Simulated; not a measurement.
# TmF: one candidate of a structure search, part 2 of 2

The task: take a trial cell of TmF to zero force and stress.

DFT PBE, scalar-relativistic, plane waves, PAW; 4f electrons in the core of a trivalent norm-conserving potential. Earlier steps stand in the parts before.

### 4 Full relaxation

The end of the coarse run is made exact in the group found at a tolerance of 0.06 Å and reduced to its primitive cell.

Input file input.yaml:

```yaml
crystal:
  lattice:
    - [0.0, 3.5895597928, 3.5895597928]
    - [3.5895597928, 0.0, 3.5895597928]
    - [3.5895597928, 3.5895597928, 0.0]
  atoms:
    - { symbol: Tm, position: [0.0, 0.0, 0.0] }
    - { symbol: Tm, position: [0.25, 0.25, 0.25] }
    - { symbol: F, position: [0.5, 0.5, 0.5] }
    - { symbol: F, position: [0.75, 0.75, 0.75] }
basis:
  ecutwfc: 690
kpoints:
  mp_grid: { grid: [12, 12, 12] }
hamiltonian:
  xc: pbe
  pseudopotentials:
    kind: paw
    paw: { Tm: "pseudopotentials/pbe/nc/lanthanide_3plus/Tm.nc.paw" }
scf:
  occupations: { method: gaussian, width: 0.1 }
output:
  forces: true
  stress: true
  eigenvalues: true
  write_density: true
  write_potential: true
  elf: true
  volumetric_format: npy
relax:
  adjacent_minimum: "off"
  f_tol: 0.01
  max_steps: 80
  cell: { stress_tol: 0.05 }
```

Launch:

```console
> dft run input.yaml --threads 1 --pin off --max-ram 2560MiB --backend cpu --events-out ev --progress --plain --runs-dir out
```

What it wrote:

```text
Warning: RAYON_NUM_THREADS=1 ignored (pool sized by the plan → 1); use --threads N
Tm: read from a norm-conserving record beside PAW files; such a site has no one-centre terms, and under a hybrid no exact exchange with its core (scaled_semilocal), whatever hamiltonian.pseudopotentials.frozen_core_exchange says
Engine: dft, x86_64-unknown-linux-gnu
Pseudopotentials: kind: paw
Pseudopotential: Tm, nc, valence charge 11, recommended cutoff 680.284656 eV (normal), <dir>
Pseudopotential: F, paw, valence charge 7, recommended cutoff 420 eV (normal), F.paw
Functional definition: PBE
  parameter kappa = 0.804
  parameter beta = 0.06672455060314922
  exchange = pbe_x(kappa = kappa, mu = beta*pi^2/3)
  correlation = pbe_c(beta = beta)
Crystal: 4 atoms, lattice volume = 92.503 Å³
Basis set: ecut = 690 eV, 3839 PW (Γ), exchange–correlation on 90×90×90 points (8 copies of the dense FFT grid, shifted against one another)
Bands: 22, of which v1, the nominal top of the filled ones, is band 18 counted from 1 (17 counted from 0)
Symmetry: 48 space group operations
Space group: Fd-3m (ITA 227), of the structure as read, at distance tolerance 4.5e-5 Å
k-points: 72 of 1728
Non-local potential: Tm, projectors of the file, l = 0: 2, l = 1: 2, l = 2: 2, l = 3: 1
Non-local potential: F, projectors of the file, l = 0: 2, l = 1: 2, l = 2: 1
PAW form: soft (Blöchl's): semilocal exchange-correlation on the pseudo side does not see the compensation charge
PAW one-centre angular grid: F, 110 points (default); XC on 64 Gauss nodes
Initial density: superposition of atomic densities (chi_scale 0.1, normalization cell, long waves kept (reshape's long-wave potential 0.02 eV rms))
Initial wavefunctions: pseudopotential atomic-orbital guess
Functional: x = pbe(κ = 0.804, μ = 0.2195149727645171), c = pbe(β = 0.06672455060314922)
SCF iter   1: F=—  HF=-4143.449533 eV  |F-HF|=—  |Δ(HF+E_count)|=         —  Δρ=5.88e-1  dr2=4.78e2  ethr=3.10e-3  ⟨swp⟩=5.6  Hψ=6818  notcnv=0
preconditioner: auto → Kerker (q_TF=auto, 2.331 Å⁻¹)  [metal: Δε(μ)=0.008 eV  Ē_g=5.723 eV  σ=0.100 eV  W_gap=0.04  n_scr=14 (ndim 8)  ℏωp=17.3 eV  f_vac=0.000  D(μ)=5.07/eV (n_scr^D=58)]
SCF iter   2: F=—  HF=-4113.003681 eV  |F-HF|=—  |Δ(HF+E_count)|=    3.04e1  Δρ=1.58e-1  dr2=1.40e1  ethr=3.10e-3  ⟨swp⟩=4.6  Hψ=5412  notcnv=0  defer=2
SCF iter   3: F=—  HF=-4110.164836 eV  |F-HF|=—  |Δ(HF+E_count)|=    2.84e0  Δρ=6.66e-2  dr2=3.26e0  ethr=3.10e-3  ⟨swp⟩=2.0  Hψ=3169  notcnv=0
SCF iter   4: F=—  HF=-4109.515147 eV  |F-HF|=—  |Δ(HF+E_count)|=   6.50e-1  Δρ=1.05e-2  dr2=1.80e-1  ethr=3.10e-3  ⟨swp⟩=2.0  Hψ=3167  notcnv=0
SCF iter   5: F=—  HF=-4109.496636 eV  |F-HF|=—  |Δ(HF+E_count)|=   1.85e-2  Δρ=7.00e-3  dr2=6.65e-2  ethr=4.99e-4  ⟨swp⟩=1.7  Hψ=2263  notcnv=0
SCF iter   6: F=—  HF=-4109.485126 eV  |F-HF|=—  |Δ(HF+E_count)|=   1.15e-2  Δρ=2.18e-3  dr2=9.99e-3  ethr=1.85e-4  ⟨swp⟩=2.1  Hψ=2004  notcnv=0
SCF iter   7: F=—  HF=-4109.483794 eV  |F-HF|=—  |Δ(HF+E_count)|=   1.33e-3  Δρ=1.76e-3  dr2=5.14e-3  ethr=2.78e-5  ⟨swp⟩=1.1  Hψ=1589  notcnv=0
SCF iter   8: F=—  HF=-4109.482682 eV  |F-HF|=—  |Δ(HF+E_count)|=   1.11e-3  Δρ=5.78e-4  dr2=6.75e-4  ethr=1.43e-5  ⟨swp⟩=2.0  Hψ=1999  notcnv=0
SCF iter   9: F=—  HF=-4109.482536 eV  |F-HF|=—  |Δ(HF+E_count)|=   1.46e-4  Δρ=2.89e-4  dr2=1.50e-4  ethr=1.88e-6  ⟨swp⟩=1.4  Hψ=2064  notcnv=0
SCF iter  10: F=—  HF=-4109.482497 eV  |F-HF|=—  |Δ(HF+E_count)|=   3.92e-5  Δρ=9.34e-6  dr2=1.12e-7  ethr=4.16e-7  ⟨swp⟩=2.0  Hψ=2173  notcnv=0
SCF iter  11: F=—  HF=-4109.482575 eV  |F-HF|=—  |Δ(HF+E_count)|=   7.83e-5  Δρ=3.60e-6  dr2=8.56e-9  ethr=2.78e-10  ⟨swp⟩=11.6  Hψ=13181  notcnv=0
SCF iter  12: F=-4109.482575 eV  HF=-4109.482575 eV  |F-HF|=3.82e-11  |Δ(HF+E_count)|=   1.57e-9  Δρ=9.68e-7  dr2=6.16e-10  ethr=2.38e-11  ⟨swp⟩=5.0  Hψ=10030  notcnv=0
SCF 1 converged in 12 iterations: F = -4109.482575 eV  dr2 = 6.16e-10
relax step   1: F+E_penalty+E_count = -4109.48257541 eV  Δ(F+E_penalty+E_count) = +0.000e0 eV  max|allowed force component| = 1.156e-17 eV/Å  Δτ_max = 0.0000 Å  P = +0.459 GPa  Ω = 92.503 Å³  (12 SCF iters, dr2 threshold 1.00e-7 eV, accepted)
Crystal: 4 atoms, lattice volume = 94.168 Å³
Initial density: handed on by an earlier stage of this run
Initial wavefunctions: those handed on with the density
iter 1 solved again at ethr=6.28e-5 eV; its pass at ethr=3.10e-3 eV (dr2=2.26e-2 eV) is discarded
SCF iter   1: F=—  HF=-4109.487862 eV  |F-HF|=—  |Δ(HF+E_count)|=         —  Δρ=4.15e-3  dr2=2.27e-2  ethr=6.28e-5  ⟨swp⟩=1.0  Hψ=9088  notcnv=0
preconditioner: auto → Kerker (q_TF=auto, 2.324 Å⁻¹)  [metal: Δε(μ)=0.006 eV  Ē_g=3.953 eV  σ=0.100 eV  W_gap=0.03  n_scr=14 (ndim 8)  ℏωp=15.3 eV  f_vac=0.000  D(μ)=5.50/eV (n_scr^D=58)]
SCF iter   2: F=—  HF=-4109.483628 eV  |F-HF|=—  |Δ(HF+E_count)|=   4.23e-3  Δρ=2.25e-3  dr2=3.01e-3  ethr=6.28e-5  ⟨swp⟩=2.0  Hψ=2115  notcnv=0
SCF iter   3: F=—  HF=-4109.482957 eV  |F-HF|=—  |Δ(HF+E_count)|=   6.71e-4  Δρ=7.89e-4  dr2=1.69e-3  ethr=8.37e-6  ⟨swp⟩=2.0  Hψ=2117  notcnv=0
SCF iter   4: F=—  HF=-4109.482371 eV  |F-HF|=—  |Δ(HF+E_count)|=   5.86e-4  Δρ=3.61e-4  dr2=3.25e-4  ethr=4.69e-6  ⟨swp⟩=2.0  Hψ=1766  notcnv=0
SCF iter   5: F=—  HF=-4109.482322 eV  |F-HF|=—  |Δ(HF+E_count)|=   4.94e-5  Δρ=7.34e-5  dr2=1.27e-5  ethr=9.02e-7  ⟨swp⟩=2.1  Hψ=2147  notcnv=0
SCF iter   6: F=-4109.482319 eV  HF=-4109.482319 eV  |F-HF|=1.63e-8  |Δ(HF+E_count)|=   2.79e-6  Δρ=9.34e-6  dr2=1.43e-7  ethr=1.11e-9  ⟨swp⟩=8.8  Hψ=12617  notcnv=0
SCF 2 converged in 6 iterations: F = -4109.482319 eV  dr2 = 1.43e-7
relax step   2: F+E_penalty+E_count = -4109.48231890 eV  Δ(F+E_penalty+E_count) = +2.565e-4 eV  max|allowed force component| = 7.676e-17 eV/Å  Δτ_max = 0.0000 Å  P = -0.080 GPa  Ω = 94.168 Å³  energy of the carried Pulay correction = -2.198e-3 eV  (6 SCF iters, dr2 threshold 4.00e-7 eV, accepted)
Crystal: 4 atoms, lattice volume = 93.916 Å³
iter 1 solved again at ethr=1.42e-6 eV; its pass at ethr=3.10e-3 eV (dr2=5.13e-4 eV) is discarded
SCF iter   1: F=—  HF=-4109.482763 eV  |F-HF|=—  |Δ(HF+E_count)|=         —  Δρ=6.28e-4  dr2=5.13e-4  ethr=1.42e-6  ⟨swp⟩=2.0  Hψ=8003  notcnv=0
preconditioner: auto → Kerker (q_TF=auto, 2.325 Å⁻¹)  [metal: Δε(μ)=0.006 eV  Ē_g=3.836 eV  σ=0.100 eV  W_gap=0.03  n_scr=14 (ndim 8)  ℏωp=15.3 eV  f_vac=0.000  D(μ)=5.50/eV (n_scr^D=58)]
SCF iter   2: F=—  HF=-4109.482663 eV  |F-HF|=—  |Δ(HF+E_count)|=   1.00e-4  Δρ=3.40e-4  dr2=6.53e-5  ethr=1.42e-6  ⟨swp⟩=2.0  Hψ=2087  notcnv=0
SCF iter   3: F=—  HF=-4109.482653 eV  |F-HF|=—  |Δ(HF+E_count)|=   9.36e-6  Δρ=1.16e-4  dr2=3.47e-5  ethr=1.81e-7  ⟨swp⟩=2.0  Hψ=2027  notcnv=0
SCF iter   4: F=—  HF=-4109.482631 eV  |F-HF|=—  |Δ(HF+E_count)|=   2.19e-5  Δρ=4.48e-5  dr2=5.66e-6  ethr=9.63e-8  ⟨swp⟩=2.0  Hψ=1815  notcnv=0
SCF iter   5: F=—  HF=-4109.482713 eV  |F-HF|=—  |Δ(HF+E_count)|=   8.19e-5  Δρ=7.59e-6  dr2=1.48e-7  ethr=1.57e-8  ⟨swp⟩=2.2  Hψ=2277  notcnv=0
SCF iter   6: F=-4109.482713 eV  HF=-4109.482713 eV  |F-HF|=1.05e-9  |Δ(HF+E_count)|=   3.29e-9  Δρ=1.35e-6  dr2=1.86e-9  ethr=4.47e-11  ⟨swp⟩=6.2  Hψ=10407  notcnv=0
SCF 3 converged in 6 iterations: F = -4109.482713 eV  dr2 = 1.86e-9
relax step   3: F+E_penalty+E_count = -4109.48271328 eV  Δ(F+E_penalty+E_count) = -3.944e-4 eV  max|allowed force component| = 6.520e-17 eV/Å  Δτ_max = 0.0000 Å  P = -0.001 GPa  Ω = 93.916 Å³  energy of the carried Pulay correction = -1.868e-3 eV  (6 SCF iters, dr2 threshold 1.61e-8 eV, accepted)
Initial wavefunctions: pseudopotential atomic-orbital guess (no wavefunctions were taken with the density)
iter 1 solved again at ethr=1.62e-8 eV; its pass at ethr=3.10e-3 eV (dr2=5.84e-6 eV) is discarded
SCF iter   1: F=—  HF=-4109.484613 eV  |F-HF|=—  |Δ(HF+E_count)|=         —  Δρ=7.07e-5  dr2=2.20e-7  ethr=1.62e-8  ⟨swp⟩=4.0  Hψ=12160  notcnv=0
preconditioner: auto → Kerker (q_TF=auto, 2.325 Å⁻¹)  [metal: Δε(μ)=0.006 eV  Ē_g=3.852 eV  σ=0.100 eV  W_gap=0.03  n_scr=14 (ndim 8)  ℏωp=15.3 eV  f_vac=0.000  D(μ)=5.50/eV (n_scr^D=58)]
SCF iter   2: F=—  HF=-4109.484712 eV  |F-HF|=—  |Δ(HF+E_count)|=   9.90e-5  Δρ=3.64e-5  dr2=6.01e-8  ethr=6.12e-10  ⟨swp⟩=2.7  Hψ=2613  notcnv=0
SCF iter   3: F=—  HF=-4109.484720 eV  |F-HF|=—  |Δ(HF+E_count)|=   8.12e-6  Δρ=1.91e-6  dr2=1.97e-9  ethr=1.67e-10  ⟨swp⟩=2.0  Hψ=2747  notcnv=0
SCF iter   4: F=—  HF=-4109.484720 eV  |F-HF|=—  |Δ(HF+E_count)|=   1.08e-9  Δρ=5.48e-7  dr2=2.18e-10  ethr=5.49e-12  ⟨swp⟩=2.0  Hψ=2218  notcnv=0
SCF iter   5: F=-4109.484720 eV  HF=-4109.484720 eV  |F-HF|=1.82e-12  |Δ(HF+E_count)|=   1.75e-9  Δρ=1.38e-7  dr2=3.48e-11  ethr=1.00e-12  ⟨swp⟩=6.0  Hψ=7443  notcnv=0
SCF 4 converged in 5 iterations: F = -4109.484720 eV  dr2 = 3.48e-11
relax step   4: F+E_penalty+E_count = -4109.48472020 eV  Δ(F+E_penalty+E_count) = -2.007e-3 eV  max|allowed force component| = 6.476e-17 eV/Å  Δτ_max = 0.0000 Å  P = +0.032 GPa  Ω = 93.916 Å³  stress off target by 3.21e-2 GPa  SCF on the basis re-selected at this cell (its energy is not comparable with the rows above)  (5 SCF iters)
basis re-selected at this cell: Δ(F+E_penalty+E_count) = -2.007e-3 eV, ΔP = +0.033 GPa vs the last step (what re-selecting the basis moved, of the pressure what is left beyond the Pulay correction that the steps carried, after the strain that the cell walked since its last selection, with what the two solves' SCF thresholds leave and, on support functions, any second-order correction that the steps lacked; it is no measure of the basis error at this ecutwfc). This SCF's stress stands 3.21e-2 GPa from its target on what of the cell is left free (relax.cell.stress_tol is 5.00e-2 GPa) and its largest allowed force component is 6.48e-17 eV/Å (relax.f_tol is 1.00e-2 eV/Å): within both
SCF converged after 5 iterations
Free energy (F): -4109.484720 eV
Harris-Foulkes:  -4109.484720 eV  (|F-HF|=1.82e-12)
Internal energy: -4109.457217 eV  (E = F + TS)
E sigma→0 (E₀):  -4109.470969 eV
Entropy (-TS):   -0.027503 eV (-6.876 meV/atom)
Fermi energy:    7.048100 eV
--- Per-component energies (eV) ---
  E_band       = -424.077461
  E_kinetic    = 1024.764009
  E_local      = -2487.244091  (includes V_loc(G=0)·N_el)
  E_nonlocal   = 112.598518
  E_hartree    = 837.809389
  E_xc         = -789.061610
  E_vxc        = -619.700610  (∫ρ·V_xc dr)
  E_paw        = -399.422936  (= ΣΔE_a)
  E_vpaw       = -130.114421  (= ΣTr[D̂ρ^β])
  E_aug_tail   = 0.000358  (compensation charges beyond the density's cutoff)
  E_ewald      = -2408.900854
  E_smearing   = -0.027503  (= −TS)
  E_closure    = 0.000000  (closes the sum)
  Σ components = -4109.484720   (vs F -4109.484720, Δ=0.00e0)
--- Forces (eV/Å), atoms counted from 1 ---
  atom   1  Tm     0.00000000     0.00000000     0.00000000
  atom   2  Tm    -0.00000000    -0.00000000    -0.00000000
  atom   3  F     -0.00000000    -0.00000000    -0.00000000
  atom   4  F      0.00000000     0.00000000     0.00000000
  max |Σ_I F_I| component: 9.25e-18 eV/Å
--- Stress (GPa, compression-positive) ---
        0.032136       0.000000       0.000000
        0.000000       0.032136       0.000000
        0.000000       0.000000       0.032136
  P = ⅓ Tr σ = 0.0321 GPa (0.321 kbar)
--- Band table (eV; the first three rows and the last of 72) ---
  k-point 0: bands = ["-46.9657", "-46.8649", "-19.8895", "-19.8895", "-19.8895", "-19.4851", "-19.4851", "-19.4851", "-15.2797", "-15.0715", "2.8307", "2.8307", "2.8307", "3.2339", "3.2339", "3.2339", "3.6322", "7.0258", "7.0258", "7.6498", "7.6498", "7.6498"]
  k-point 1: bands = ["-46.9644", "-46.8662", "-19.8924", "-19.8924", "-19.8884", "-19.4868", "-19.4819", "-19.4819", "-15.2761", "-15.0741", "2.7904", "2.8130", "2.8130", "3.0792", "3.2474", "3.2474", "3.9283", "7.0787", "7.0787", "7.5837", "7.6410", "7.6410"]
  k-point 2: bands = ["-46.9607", "-46.8699", "-19.9004", "-19.9004", "-19.8864", "-19.4915", "-19.4737", "-19.4737", "-15.2659", "-15.0813", "2.5806", "2.7692", "2.7692", "3.0947", "3.2808", "3.2808", "4.4095", "7.2221", "7.2221", "7.4125", "7.6203", "7.6203"]
  k-point 71: bands = ["-46.9154", "-46.9154", "-19.9746", "-19.9746", "-19.6913", "-19.6913", "-19.4020", "-19.4020", "-15.1670", "-15.1670", "2.4346", "2.4346", "3.0032", "3.0032", "3.4921", "3.4921", "6.3862", "6.3862", "7.0458", "7.0458", "8.2906", "8.2906"]
--- Relaxed structure (3 steps of the walk, 3 accepted, 1 SCFs on fresh bases) ---
  F+E_penalty+E_count = -4109.48472020 eV   max|allowed force component| = 6.476e-17 eV/Å   (the final SCF, on the basis selected at the relaxed cell)
  cell:  # Å, volume = 93.9158 Å³
    - [6.050754289063513e-34, 3.6077488417892494, 3.6077488417892494]
    - [3.6077488417892494, 9.044285358389674e-34, 3.6077488417892494]
    - [3.6077488417892494, 3.6077488417892494, 5.413832784951565e-34]
  atoms:
    - { symbol: Tm, position: [-7.600934131313976e-35, 7.265598801991301e-35, 5.14180838294769e-35] }
    - { symbol: Tm, position: [0.25, 0.25, 0.25] }
    - { symbol: F, position: [0.5, 0.5, 0.5] }
    - { symbol: F, position: [0.7500000000000001, 0.7500000000000001, 0.7500000000000001] }
```

Run time: 1.9 min. Hardware: 1 thread of Intel Xeon at 2.50GHz (Skylake/Cascade Lake), shared host; peak memory 0.57 GiB.

The steps of the relaxation:

| step | energy from step 1 (eV/cell) | largest force component (eV/Å) | pressure (GPa) | volume (Å³) |
| --- | --- | --- | --- | --- |
| 1 | 0.0000 | 0.0000 | 0.46 | 92.50 |
| 2 | 0.0003 | 0.0000 | -0.08 | 94.17 |
| 3 | -0.0001 | 0.0000 | 0.00 | 93.92 |
| 4 | -0.0021 | 0.0000 | 0.03 | 93.92 |

Step 1 is the start. Step 4 repeats the geometry before it on a plane-wave basis chosen anew for that cell, so its energy need not be comparable with the rows above.

Lengths and angles in the start's conventional setting:

|  | before | after | change |
| --- | --- | --- | --- |
| a (Å) | 7.179 | 7.215 | +0.5 % |
| b (Å) | 7.179 | 7.215 | +0.5 % |
| c (Å) | 7.179 | 7.215 | +0.5 % |
| volume (Å³/atom) | 23.13 | 23.48 | +1.5 % |
| shortest distance (Å) | 3.109 | 3.124 | +0.5 % |
| space group (0.01 Å) | Fd-3m | Fd-3m | same |

Forces and stress were held to the start's 48 operations: a distortion of lower symmetry was not tested.

The maps below are laid out on this run's own conventional cell (a, b, c = 7.215, 7.215, 7.215 Å).

Density in a lattice plane of the grid's cell (edges 7.22 and 7.22 Å, at 0.000 of the third edge), which holds Tm and F.

Ten even steps from ' ' (0.04 e/Å³) to '@' (13.95 e/Å³):
```
::::..                --==--                ..::
....                                          ..
                                                
                                                
                                                
                                                
                                                
                      ......                    
==--                ..::::::..                --
@@**..              ::..  ..::              ..**
==--                ..::::::..                --
                      ......                    
                                                
                                                
                                                
                                                
                                                
....                                          ..
::::..                --==--                ..::
  ..::              ..**@@**..              ::..
```
Columns run along the first of these edges and rows up along the second, over one cell in 24 and 20 even steps from the bottom left corner. Atoms in the plane (fractional): Tm at (0.00, 0.00), Tm at (0.50, 0.50), F at (0.00, 0.50), F at (0.50, 0.00).

ELF in the same plane.

Ten even steps from '0' (0.03) to '9' (0.85):
```
689500001699899610000598
986211100368886300111268
221122100013431000122112
001221000000000000012210
001110001110001110001110
000000012210001221000000
431000122112221122100013
886300111268986211100368
899610000598689500001699
479720000694049600002797
899610000598689500001699
886300111268986211100368
431000122112221122100013
000000012210001221000000
001110001110001110001110
001221000000000000012210
221122100013431000122112
986211100368886300111268
689500001699899610000598
049600002797479720000694
```
Columns run along the first of these edges and rows up along the second, over one cell in 24 and 20 even steps from the bottom left corner. Atoms in the plane (fractional): Tm at (0.00, 0.00), Tm at (0.50, 0.50), F at (0.00, 0.50), F at (0.50, 0.00).

Both are smooth fields of the valence electrons: close to the nuclei they are not physical.

Maxima of ELF outside the ion cores: 0.81 in the shell around F, 0.6 Å from F; 0.58 on the Tm–Tm line, 1.5 Å from Tm.

### 5 Changed: xc r2scan, n_extra_bands 2

Input file input.yaml:

```yaml
crystal:
  lattice:
    - [0.0, 3.6077488418, 3.6077488418]
    - [3.6077488418, 0.0, 3.6077488418]
    - [3.6077488418, 3.6077488418, 0.0]
  atoms:
    - { symbol: Tm, position: [0.0, 0.0, 0.0] }
    - { symbol: Tm, position: [0.25, 0.25, 0.25] }
    - { symbol: F, position: [0.5, 0.5, 0.5] }
    - { symbol: F, position: [0.75, 0.75, 0.75] }
basis:
  ecutwfc: 690
kpoints:
  mp_grid: { grid: [12, 12, 12] }
hamiltonian:
  xc: r2scan
  pseudopotentials:
    kind: paw
    paw: { Tm: "pseudopotentials/pbe/nc/lanthanide_3plus/Tm.nc.paw" }
scf:
  occupations: { method: gaussian, width: 0.1 }
  n_extra_bands: 2
output:
  forces: true
  eigenvalues: true
  stress: true
```

Launch:

```console
> dft run input.yaml --threads 1 --pin off --max-ram 2560MiB --backend cpu --events-out ev --progress --plain --runs-dir out
```

What it wrote, cut to the lines that bear on the results:

```text
Warning: RAYON_NUM_THREADS=1 ignored (pool sized by the plan → 1); use --threads N
Tm: read from a norm-conserving record beside PAW files; such a site has no one-centre terms, and under a hybrid no exact exchange with its core (scaled_semilocal), whatever hamiltonian.pseudopotentials.frozen_core_exchange says
scf.n_extra_bands = 2 over 18 filled bands (N_el = 36.0): the run solves 20 bands
[...]
[... 2 set-up lines as earlier in the session ...]
Pseudopotential: F, paw, valence charge 7, recommended cutoff 500 eV (meta_gga), F.paw
Functional definition: r2SCAN
[...]
Crystal: 4 atoms, lattice volume = 93.916 Å³
Basis set: ecut = 690 eV, 3839 PW (Γ), exchange–correlation on 180×180×180 points (64 copies of the dense FFT grid, shifted against one another)
[...]
SCF converged after 12 iterations
Free energy (F): -4157.638112 eV
[...]
E sigma→0 (E₀):  -4157.625524 eV
Entropy (-TS):   -0.025176 eV (-6.294 meV/atom)
Fermi energy:    6.914644 eV
[...]
--- Forces (eV/Å), atoms counted from 1 ---
  atom   1  Tm    -0.00000000    -0.00000000    -0.00000000
  atom   2  Tm     0.00000000     0.00000000     0.00000000
  atom   3  F     -0.00000000    -0.00000000     0.00000000
  atom   4  F     -0.00000000    -0.00000000     0.00000000
[...]
--- Stress (GPa, compression-positive) ---
       -1.031587      -0.000000      -0.000000
       -0.000000      -1.031587       0.000000
       -0.000000      -0.000000      -1.031587
  P = ⅓ Tr σ = -1.0316 GPa (-10.316 kbar)
--- Band table (eV; the first three rows and the last of 72) ---
  k-point 0: bands = ["-48.9933", "-48.8852", "-21.0123", "-21.0123", "-21.0123", "-20.5785", "-20.5785", "-20.5785", "-16.8494", "-16.6488", "2.4107", "2.4107", "2.4107", "2.8217", "2.8217", "2.8217", "3.5265", "7.0756", "7.0756", "7.4562"]
[...]
```

It took 67 s on 1 thread of Intel Xeon at 2.50GHz (Skylake/Cascade Lake), shared host; peak memory 0.88 GiB.

```tsv
run	ending	energy change	pressure (GPa)	gap (eV)	force (eV/Å)	cycles	time
step 4	converged	-	0.0	0.00	0.00	-	1.9 min
variant	converged	not comparable	-1.0	0.00	0.00	12	67 s
```

Total energies don't compare across a change of functional; the pressure goes from 0.0 to -1.0 GPa. At this fixed cell a lower pressure means that this functional prefers a smaller volume than the reference.

### 6 What came out

The summary covers parts 1 to 2. Changes of volume or cell count from the first structure of part 1.

| quantity | value |
| --- | --- |
| symmetry at the end (tolerance 0.05 Å) | space group Fd-3m (No. 227) |
| conventional cell | a = 7.215 Å, b = 7.215 Å, c = 7.215 Å, α = 90.00°, β = 90.00°, γ = 90.00° |
| volume | 23.48 Å³/atom |
| energy over the elements (uncorrected; H, N, O, F and Cl as molecules) | -0.64 eV/atom |
| gap on the mesh | none (metal) |

**Reading.** The space group Fd-3m (No. 227) is kept, and the volume per atom grows by 13.9 % from the first guess. It lies below the elements, which doesn't yet make it stable: competing phases were not computed in this session. No finished test with a distortion of lower symmetry is shown, so the end may be a saddle point. The runs treat Tm without spin-orbit coupling. The lanthanide's 4f electrons sit in the core of its potential, so it is trivalent by construction and shows no f bands or moments.

